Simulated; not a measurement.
# Ga2PH (singlet): inputs that go wrong at a displaced geometry (v2)

2 inputs are run for Ga2PH (singlet) as typed; the log has to tell whether the result can be used and what must change.

Method: the settings change from run to run; program: unnamed code, Gaussian basis.

16 further runs of the same task are left out: 7 that didn't finish, 9 set aside as unsound or not needed. Runs told in other sessions of the task aren't counted.

## Step 1: The system

The geometry is a PBE0/def2-TZVP stationary point (not a proven minimum) with its atoms shifted at random (size 0.100 Å). No spin-orbit coupling is included. The filled d shell of Ga may be among the frozen orbitals whatever the setting's name suggests.

4 atoms, charge 0, spin multiplicity 1.

Atoms are counted from 1 here; the program's logs count them from 0.

Bond lengths: Ga1–P3 2.398 Å, Ga2–P3 2.115 Å, Ga2–H4 1.491 Å. Angles: P3–Ga2–H4 169.8°, Ga1–P3–Ga2 94.3°.

## Step 2: Try 1

in.yaml reads:

```yaml
crystal:
  periodic: [false, false, false]
  atoms:
    - {symbol: Ga, position_ang: [0.083034, 0.267490, 1.705991]}
    - {symbol: Ga, position_ang: [-0.081841, 0.272686, -1.602800]}
    - {symbol: P, position_ang: [-0.005220, -1.256042, -0.143341]}
    - {symbol: H, position_ang: [0.077888, 1.231843, -2.733236]}
basis:
  gaussian: {orbitals: STO-3G}
magnetization: {spin_polarized: false}
hamiltonian: {xc: {name: PBE0}}
correlation: {method: sc_nevpt2, electrons: all}
accuracy: high
```

Command:

```bash
dft run in.yaml --threads 1 --pin off --events-out ev --progress --plain --max-ram 2393MiB
```

Log:

```text
Error: this correlation method needs an active space: name one as the reference
```

Wall time 0.03 s (1 thread of Arm Neoverse V1, shared host).

What is wrong: The run was refused. This method needs an active space and has none. Fix: add an active_space block.

## Step 3: Try 2

in.yaml reads:

```yaml
crystal:
  periodic: [false, false, false]
  atoms:
    - {symbol: Ga, position_ang: [0.083034, 0.267490, 1.705991]}
    - {symbol: Ga, position_ang: [-0.081841, 0.272686, -1.602800]}
    - {symbol: P, position_ang: [-0.005220, -1.256042, -0.143341]}
    - {symbol: H, position_ang: [0.077888, 1.231843, -2.733236]}
basis:
  gaussian: {orbitals: 6-31G}
magnetization: {spin_polarized: false}
correlation: {method: sc_nevpt2, electrons: outside_noble_gas}
accuracy: high
output: {forces: true}
```

The command is unchanged.

Log:

```text
Error: this correlation method needs an active space: name one as the reference
```

Run time: 0.03 s. Hardware: 1 thread of Arm Neoverse V1, shared host.

What is wrong: The run was refused. This method needs an active space and has none. Fix: add an active_space block.

## Step 4: Summary

```csv
try,level,ended,cause,time
1,'sc_nevpt2'/STO-3G,refused,this method needs an active space and has none,0.03 s
2,'sc_nevpt2'/6-31G,refused,this method needs an active space and has none,0.03 s
```

2 refused.
